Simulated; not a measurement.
# Ir2Ru3: properties of a relaxed candidate, part 3 of 3

The task, for Ir2Ru3: see whether it has a gap, which orbitals make up the states near it and how charge is shared, tighten the relaxation and test it by its phonons.

DFT PBE, scalar-relativistic, plane waves, PAW.

**6. Zone-centre modes**

input.yaml

```yaml
crystal:
  lattice:
    - [2.735635123, 2.89e-08, 0.0]
    - [-1.3678175865, 2.3691294976, 0.0]
    - [0.0, 0.0, 21.7307842453]
  atoms:
    - { symbol: Ru, position: [0.3333333333, 0.6666666667, 0.0483726598] }
    - { symbol: Ru, position: [0.3333333333, 0.6666666667, 0.25] }
    - { symbol: Ru, position: [0.3333333333, 0.6666666667, 0.4516273402] }
    - { symbol: Ru, position: [0.6666666667, 0.3333333333, 0.5483726598] }
    - { symbol: Ru, position: [0.6666666667, 0.3333333333, 0.75] }
    - { symbol: Ru, position: [0.6666666667, 0.3333333333, 0.9516273402] }
    - { symbol: Ir, position: [0.3333333333, 0.6666666667, 0.6496053283] }
    - { symbol: Ir, position: [0.3333333333, 0.6666666667, 0.8503946717] }
    - { symbol: Ir, position: [0.6666666667, 0.3333333333, 0.1496053283] }
    - { symbol: Ir, position: [0.6666666667, 0.3333333333, 0.3503946717] }
basis:
  ecutwfc: 420
kpoints:
  mp_grid: { grid: [18, 18, 2] }
hamiltonian:
  xc: pbe
scf:
  occupations: { method: fermi_dirac, width: 0.15 }
output:
  eigenvalues: true
phonons:
  method: dfpt
  eigenvectors: true
```

Started as:

```
> dft run input.yaml --threads 4 --pin off --max-ram 8192MiB --backend cpu --events-out ev --progress --plain --runs-dir out
```

What it wrote:

```text
Warning: RAYON_NUM_THREADS=4 ignored (pool sized by the plan → 4); use --threads N
band count auto-derived: 101 (N_el = 164.0; filled up to band 82; 99 by the electrons, moments and atoms)
Engine: dft, x86_64-unknown-linux-gnu
Pseudopotentials: kind: paw
Pseudopotential: Ru, paw, valence charge 16, recommended cutoff 420 eV (normal), Ru.paw
Pseudopotential: Ir, paw, valence charge 17, recommended cutoff 420 eV (normal), Ir.paw
Functional definition: PBE
  parameter kappa = 0.804
  parameter beta = 0.06672455060314922
  exchange = pbe_x(kappa = kappa, mu = beta*pi^2/3)
  correlation = pbe_c(beta = beta)
Crystal: 10 atoms, lattice volume = 140.839 Å³
Basis set: ecut = 420 eV, 2767 PW (Γ), exchange–correlation on 40×40×300 points (8 copies of the dense FFT grid, shifted against one another)
Bands: 101, of which v1, the nominal top of the filled ones, is band 82 counted from 1 (81 counted from 0)
Symmetry: 24 space group operations
k-points: 182 of 648 (irreducible under 2 space group operations, time reversal used)
Non-local potential: Ru, projectors of the file, l = 0: 3, l = 1: 2, l = 2: 2, l = 3: 1
Non-local potential: Ir, projectors of the file, l = 0: 3, l = 1: 2, l = 2: 2, l = 3: 1
PAW form: soft (Blöchl's): semilocal exchange-correlation on the pseudo side does not see the compensation charge
PAW one-centre angular grid: Ru, 590 points (default); XC on 64 Gauss nodes
PAW one-centre angular grid: Ir, 590 points (default); XC on 64 Gauss nodes
Initial density: superposition of atomic densities (neutral atoms: chi_scale 0, normalization atom), corrected by the library's trained network
Initial wavefunctions: pseudopotential atomic-orbital guess
Functional: x = pbe(κ = 0.804, μ = 0.2195149727645171), c = pbe(β = 0.06672455060314922)
SCF iter   1: F=—  HF=-83014.046596 eV  |F-HF|=—  |Δ(HF+E_count)|=         —  Δρ=8.31e-3  dr2=2.58e-1  ethr=1.77e-3  ⟨swp⟩=5.1  Hψ=57607  notcnv=0  defer=41
preconditioner: auto → Kerker (q_TF=auto, 2.798 Å⁻¹)  [metal: Δε(μ)=0.017 eV  Ē_g=6.253 eV  σ=0.150 eV  W_gap=0.03  n_scr=60 (ndim 8)  ℏωp=28.7 eV  f_vac=0.000  D(μ)=9.12/eV (n_scr^D=112)]
SCF iter   2: F=—  HF=-83014.060060 eV  |F-HF|=—  |Δ(HF+E_count)|=   1.35e-2  Δρ=4.83e-3  dr2=9.88e-2  ethr=1.57e-4  ⟨swp⟩=1.0  Hψ=21294  notcnv=0  defer=41
SCF iter   3: F=—  HF=-83014.063719 eV  |F-HF|=—  |Δ(HF+E_count)|=   3.66e-3  Δρ=5.48e-4  dr2=2.52e-3  ethr=6.02e-5  ⟨swp⟩=1.0  Hψ=18252  notcnv=0  defer=41
SCF iter   4: F=—  HF=-83014.063570 eV  |F-HF|=—  |Δ(HF+E_count)|=   1.49e-4  Δρ=1.88e-4  dr2=3.89e-4  ethr=1.54e-6  ⟨swp⟩=1.5  Hψ=20535  notcnv=0  defer=41
SCF iter   5: F=—  HF=-83014.063562 eV  |F-HF|=—  |Δ(HF+E_count)|=   7.81e-6  Δρ=7.50e-5  dr2=1.03e-5  ethr=2.37e-7  ⟨swp⟩=1.7  Hψ=18744  notcnv=0  defer=41
SCF iter   6: F=—  HF=-83014.063554 eV  |F-HF|=—  |Δ(HF+E_count)|=   8.13e-6  Δρ=1.59e-5  dr2=5.92e-7  ethr=6.25e-9  ⟨swp⟩=2.0  Hψ=30814  notcnv=0  defer=41
SCF iter   7: F=—  HF=-83014.063554 eV  |F-HF|=—  |Δ(HF+E_count)|=   6.58e-9  Δρ=3.56e-6  dr2=4.11e-8  ethr=3.61e-10  ⟨swp⟩=1.8  Hψ=23454  notcnv=0  defer=41
SCF iter   8: F=—  HF=-83014.063554 eV  |F-HF|=—  |Δ(HF+E_count)|=   3.06e-9  Δρ=8.43e-7  dr2=2.87e-9  ethr=2.50e-11  ⟨swp⟩=2.4  Hψ=28360  notcnv=0  defer=41
SCF iter   9: F=—  HF=-83014.063554 eV  |F-HF|=—  |Δ(HF+E_count)|=  1.31e-10  Δρ=1.60e-7  dr2=8.04e-11  ethr=1.75e-12  ⟨swp⟩=1.2  Hψ=18464  notcnv=0  defer=41
SCF iter  10: F=-83014.063554 eV  HF=-83014.063554 eV  |F-HF|=2.91e-11  |Δ(HF+E_count)|=  1.46e-11  Δρ=4.09e-8  dr2=3.45e-12  ethr=1.00e-12  ⟨swp⟩=7.3  Hψ=76296  notcnv=0
SCF 1 converged in 10 iterations: F = -83014.063554 eV  dr2 = 3.45e-12
DFPT response loops at Γ: preconditioner auto → Kerker (q_TF=auto, 2.798 Å⁻¹) (partly filled bands, converged f_vac=0.000); β = 1.00, the filter's whole step (`scf.mixing.beta` (0.50) is not read by the response loops under this deck's `scf.mixing.preconditioner`; to damp them name `kerker` or `kerker_dos`, under which they read `scf.mixing.beta`, and type it under 1.00, their step now; both keys bind the ground state too); Broyden in place of MSR1
the response loops of the zone centre start from zero, take more passes and end by a threshold: the memory limit or budget leaves too little room for the subspace of the ground state's own states beside the solves, or none could be made (phonons.method)
SCF converged after 10 iterations
Free energy (F): -83014.063554 eV
Harris-Foulkes:  -83014.063554 eV  (|F-HF|=2.91e-11)
Internal energy: -83013.373071 eV  (E = F + TS)
E sigma→0 (E₀):  -83013.718313 eV
Entropy (-TS):   -0.690484 eV (-69.048 meV/atom)
Fermi energy:    23.968165 eV
--- Per-component energies (eV) ---
  E_band       = -737.092647
  E_kinetic    = 5570.317493
  E_local      = -12027.832991  (includes V_loc(G=0)·N_el)
  E_nonlocal   = 2348.699756
  E_hartree    = 4130.991590
  E_xc         = -2213.819999
  E_vxc        = -2633.994560  (∫ρ·V_xc dr)
  E_paw        = -57657.271940  (= ΣΔE_a)
  E_vpaw       = -2256.264702  (= ΣTr[D̂ρ^β])
  E_aug_tail   = -0.000796  (compensation charges beyond the density's cutoff)
  E_ewald      = -23164.456184
  E_smearing   = -0.690484  (= −TS)
  E_closure    = -0.000000  (closes the sum)
  Σ components = -83014.063554   (vs F -83014.063554, Δ=0.00e0)
--- Band table (eV; the first three rows and the last of 182) ---
  k-point 0: bands = ["-68.8510", "-68.8510", "-68.8510", "-68.8510", "-49.2402", "-49.2402", "-49.2014", "-49.2014", "-49.1277", "-49.1277", "-25.7557", "-25.7553", "-25.7431", "-25.7426", "-25.4372", "-25.4372", "-25.4372", "-25.4372", "-25.4370", "-25.4370", "-25.4370", "-25.4370", "-19.5242", "-19.5233", "-19.2450", "-19.2433", "-18.9253", "-18.9245", "-18.8302", "-18.8302", "-18.8302", "-18.8302", "-18.7971", "-18.7971", "-18.7971", "-18.7971", "-18.7325", "-18.7325", "-18.7325", "-18.7325", "14.2928", "14.4637", "14.8603", "15.1349", "17.0097", "17.0934", "17.2096", "17.3497", "17.6755", "17.9195", "20.1468", "20.2770", "20.2770", "20.3423", "20.3423", "20.3992", "20.3992", "20.4711", "20.4711", "20.6361", "20.6499", "20.7147", "20.9502", "20.9502", "21.0614", "21.0614", "21.1430", "21.1430", "21.1614", "21.1756", "21.4392", "21.4931", "21.4931", "21.5398", "21.5398", "21.6985", "21.6985", "22.0921", "22.0921", "22.5954", "22.5954", "22.7100", "22.7100", "22.9253", "23.2704", "23.5257", "23.5257", "23.6952", "23.6952", "24.3024", "24.3024", "24.4376", "24.4772", "24.4772", "24.6503", "24.6503", "24.7929", "24.7929", "24.8271", "24.8271", "32.8174"]
  k-point 1: bands = ["-68.8510", "-68.8510", "-68.8510", "-68.8510", "-49.2402", "-49.2402", "-49.2014", "-49.2014", "-49.1277", "-49.1277", "-25.7555", "-25.7555", "-25.7429", "-25.7429", "-25.4372", "-25.4372", "-25.4372", "-25.4372", "-25.4370", "-25.4370", "-25.4370", "-25.4370", "-19.5237", "-19.5237", "-19.2441", "-19.2441", "-18.9249", "-18.9249", "-18.8302", "-18.8302", "-18.8302", "-18.8302", "-18.7971", "-18.7971", "-18.7971", "-18.7971", "-18.7325", "-18.7325", "-18.7325", "-18.7325", "14.3616", "14.3616", "15.0123", "15.0123", "17.0500", "17.0500", "17.2688", "17.2688", "17.8128", "17.8128", "20.2840", "20.2840", "20.3004", "20.3004", "20.3004", "20.3004", "20.4451", "20.4451", "20.4451", "20.4451", "20.7514", "20.7514", "20.9802", "20.9802", "20.9802", "20.9802", "21.1468", "21.1468", "21.3028", "21.3028", "21.3028", "21.3028", "21.6549", "21.6549", "21.6549", "21.6549", "22.0470", "22.0470", "22.2623", "22.2623", "22.2623", "22.2623", "23.1232", "23.1232", "23.1232", "23.1232", "24.0460", "24.0460", "24.0465", "24.0465", "24.0465", "24.0465", "24.5970", "24.5970", "24.5970", "24.5970", "24.8097", "24.8097", "24.8097", "24.8097", "33.3418"]
  k-point 2: bands = ["-68.8499", "-68.8499", "-68.8498", "-68.8498", "-49.2367", "-49.2367", "-49.1987", "-49.1987", "-49.1257", "-49.1257", "-25.7531", "-25.7527", "-25.7409", "-25.7404", "-25.4545", "-25.4545", "-25.4544", "-25.4544", "-25.4414", "-25.4414", "-25.4411", "-25.4411", "-19.5187", "-19.5179", "-19.2423", "-19.2407", "-18.9379", "-18.9372", "-18.8391", "-18.8391", "-18.8363", "-18.8363", "-18.8176", "-18.8175", "-18.8019", "-18.8019", "-18.7519", "-18.7519", "-18.7361", "-18.7361", "14.4127", "14.5812", "14.9776", "15.2512", "17.1084", "17.1989", "17.2973", "17.4394", "17.7614", "18.0189", "20.0630", "20.1983", "20.2638", "20.2806", "20.3385", "20.3620", "20.4301", "20.4872", "20.5358", "20.5635", "20.5666", "20.5833", "20.7882", "21.0125", "21.0159", "21.0392", "21.1097", "21.1239", "21.2079", "21.3831", "21.4249", "21.4388", "21.5101", "21.5708", "21.6093", "21.6627", "21.7735", "21.9693", "22.0226", "22.5245", "22.5619", "22.6538", "22.6748", "22.7126", "22.9432", "23.5097", "23.5145", "23.5906", "23.6686", "23.7116", "24.3018", "24.4335", "24.4822", "24.6391", "24.6784", "24.8297", "24.8549", "25.1193", "25.2999", "25.8396", "32.8025"]
  k-point 181: bands = ["-68.8116", "-68.8116", "-68.8116", "-68.8116", "-49.1103", "-49.1103", "-49.1091", "-49.1091", "-49.0729", "-49.0729", "-25.8957", "-25.8957", "-25.8932", "-25.8932", "-25.6757", "-25.6757", "-25.6754", "-25.6754", "-25.6691", "-25.6691", "-25.6669", "-25.6669", "-19.4512", "-19.4512", "-19.3956", "-19.3956", "-19.3368", "-19.3368", "-19.2162", "-19.2162", "-19.1573", "-19.1573", "-19.0777", "-19.0777", "-19.0475", "-19.0475", "-19.0036", "-19.0036", "-18.9261", "-18.9261", "17.9376", "17.9376", "17.9988", "17.9988", "18.1621", "18.1621", "18.3631", "18.3631", "18.5206", "18.5206", "18.7808", "18.7808", "19.0720", "19.0720", "19.3986", "19.3986", "19.6887", "19.6887", "19.8902", "19.8902", "20.2606", "20.2606", "20.6089", "20.6089", "20.7481", "20.7481", "21.1210", "21.1210", "21.3212", "21.3212", "21.7661", "21.7661", "21.9644", "21.9644", "22.2666", "22.2666", "23.3027", "23.3027", "23.6477", "23.6477", "24.2568", "24.2568", "24.8400", "24.8400", "25.0917", "25.0917", "25.1924", "25.1924", "25.4808", "25.4808", "27.0697", "27.0697", "27.4109", "27.4109", "28.3095", "28.3095", "30.0972", "30.0972", "31.7079", "31.7079", "32.7431"]
--- Phonons (Γ-DFPT): 6 representative perturbations + reference, on 182 of 648 k-points (Σ response iterations 67) ---
  k mesh reduced under 2 symmetry operations, with k and −k counted as one. Each operation leaves every solved perturbation unchanged. A smaller set is not used because it would not reduce the number of displacements times k-points to solve
  ASR residual: 1.357e-3 → 0.000e0 eV/Å²; symmetrization residual: 8.650e-5 eV/Å²
  ASR residual per site (eV/Å²): 1.36e-3 8.21e-4 1.36e-3 1.36e-3 8.21e-4 1.36e-3 7.41e-4 7.41e-4 7.41e-4 7.41e-4
  Γ frequencies (cm⁻¹): 0.00 0.00 0.00 45.61 45.61 47.48 47.48 86.01 86.01 87.86 94.16 105.41 105.41 126.68 126.68 142.43 153.75 153.75 158.70 158.70 173.51 178.99 178.99 180.20 180.20 185.03 219.31 220.13 245.88 246.84
  non-analytic LO–TO correction: not included (Born effective charges unavailable; polar crystals: no LO–TO splitting at Γ)
```

Run time: 30 min. Hardware: 4 threads of Intel Xeon Platinum 8259CL at 2.50GHz (Skylake/Cascade Lake), shared host; peak memory 5.3 GiB.

Optical levels at the zone centre, without the three acoustic modes (i: imaginary):

| cm⁻¹ | THz | modes |
| --- | --- | --- |
| 46 | 1.37 | 2 |
| 47 | 1.42 | 2 |
| 86 | 2.58 | 2 |
| 88 | 2.63 | 1 |
| 94 | 2.82 | 1 |
| 105 | 3.16 | 2 |
| 127 | 3.80 | 2 |
| 142 | 4.27 | 1 |
| 154 | 4.61 | 2 |
| 159 | 4.76 | 2 |
| 174 | 5.20 | 1 |
| 179 | 5.37 | 2 |
| 180 | 5.40 | 2 |
| 185 | 5.55 | 1 |
| 219 | 6.57 | 1 |
| 220 | 6.60 | 1 |
| 246 | 7.37 | 1 |
| 247 | 7.40 | 1 |

Displacements in the lowest optical mode (46 cm⁻¹), eigenvector over the root of the mass, scaled so that the longest move is 1. It is one member of a degenerate level, so its direction within the level is arbitrary.

| atom | x | y | z |
| --- | --- | --- | --- |
| Ru1 | 0.01 | 0.27 | 0.00 |
| Ru2 | 0.04 | 1.00 | 0.00 |
| Ru3 | 0.01 | 0.27 | 0.00 |
| Ru4 | -0.01 | -0.27 | 0.00 |
| Ru5 | -0.04 | -1.00 | 0.00 |
| Ru6 | -0.01 | -0.27 | 0.00 |
| Ir7 | -0.04 | -0.86 | 0.00 |
| Ir8 | -0.04 | -0.86 | 0.00 |
| Ir9 | 0.04 | 0.86 | 0.00 |
| Ir10 | 0.04 | 0.86 | 0.00 |

Displacements in the highest mode (247 cm⁻¹), eigenvector over the root of the mass, scaled so that the longest move is 1.

| atom | x | y | z |
| --- | --- | --- | --- |
| Ru1 | 0.00 | 0.00 | 1.00 |
| Ru2 | 0.00 | 0.00 | 0.00 |
| Ru3 | 0.00 | 0.00 | -1.00 |
| Ru4 | 0.00 | 0.00 | 1.00 |
| Ru5 | 0.00 | 0.00 | 0.00 |
| Ru6 | 0.00 | 0.00 | -1.00 |
| Ir7 | 0.00 | 0.00 | -0.16 |
| Ir8 | 0.00 | 0.00 | 0.16 |
| Ir9 | 0.00 | 0.00 | -0.16 |
| Ir10 | 0.00 | 0.00 | 0.16 |

**7. What came out**

What follows sums up all 3 parts.

| quantity | value |
| --- | --- |
| gap | none (metal) |
| states at the Fermi level | 8.35 per eV per cell |
| Bader charges | Ru +0.10 to +0.19, Ir -0.20 e |
| optical modes at Γ | 46 to 247 cm⁻¹ |

What this shows: There is no gap at this level. Of the projected weight within 0.25 eV of the Fermi level, the largest part is Ru 4d (62 %) and Ir 5d (35 %). Bader charges reach 0.2 e, so charge transfer in this metal is small. All optical modes at Γ are real, so no distortion that keeps the cell lowers the energy to second order; that says nothing of other wave vectors. These runs have no spin-orbit coupling; with Ir it would split and shift bands. In a metal such response values depend on mesh and smearing, which were not converged here.
